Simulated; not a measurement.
# BaB6: the cost of one run

Method: DFT PBE, scalar-relativistic, plane waves, PAW.

1 further run of the same task is left out (it didn't finish).

### 1 The system as given

The structure is cubic, space group Pm-3m (No. 221). Conventional cell: a = 4.268 Å, b = 4.268 Å, c = 4.268 Å, α = 90.00°, β = 90.00°, γ = 90.00°. Ba (site symmetry m-3m) has 24 B at 3.14 Å as nearest neighbours. B (site symmetry 4mm) is surrounded by 5 B at 1.77 Å.

Coordinates:

```xyz
7
Lattice="4.2680 0.0000 0.0000 0.0000 4.2680 0.0000 0.0000 0.0000 4.2680" Properties=species:S:1:pos:R:3 pbc="T T T"
Ba    0.0000    0.0000    0.0000
B     0.8835    2.1340    2.1340
B     2.1340    0.8835    2.1340
B     3.3845    2.1340    2.1340
B     2.1340    3.3845    2.1340
B     2.1340    2.1340    0.8835
B     2.1340    2.1340    3.3845
```

This is candidate A: structure reported for this formula (Pm-3m, No. 221).

(A quick probe on a coarse mesh, which set the mesh and smearing, is not shown.)

### 3 Coarse relaxation (candidate A)

input.yaml

```yaml
crystal:
  lattice:
    - [4.268, 0.0, 0.0]
    - [0.0, 4.268, 0.0]
    - [0.0, 0.0, 4.268]
  atoms:
    - { symbol: Ba, position: [0.0, 0.0, 0.0] }
    - { symbol: B, position: [0.207, 0.5, 0.5] }
    - { symbol: B, position: [0.5, 0.207, 0.5] }
    - { symbol: B, position: [0.793, 0.5, 0.5] }
    - { symbol: B, position: [0.5, 0.793, 0.5] }
    - { symbol: B, position: [0.5, 0.5, 0.207] }
    - { symbol: B, position: [0.5, 0.5, 0.793] }
basis:
  ecutwfc: 420
kpoints:
  mp_grid: { grid: [4, 4, 4] }
hamiltonian:
  xc: pbe
scf:
  occupations: { method: gaussian, width: 0.1 }
  lower_state_search: "off"
output:
  forces: true
  stress: true
  eigenvalues: true
relax:
  adjacent_minimum: "off"
  f_tol: 0.04
  max_steps: 70
  cell: { stress_tol: 0.4 }
```

On the command line:

```sh
> dft run input.yaml --threads 1 --pin off --max-ram 2560MiB --backend cpu --events-out ev --progress --plain --runs-dir out
```

What time and memory should one allow on 1 thread of Intel Xeon Platinum 8375C at 2.90GHz (Ice Lake), shared host?

About 6 s, with a peak of 0.38 GiB.
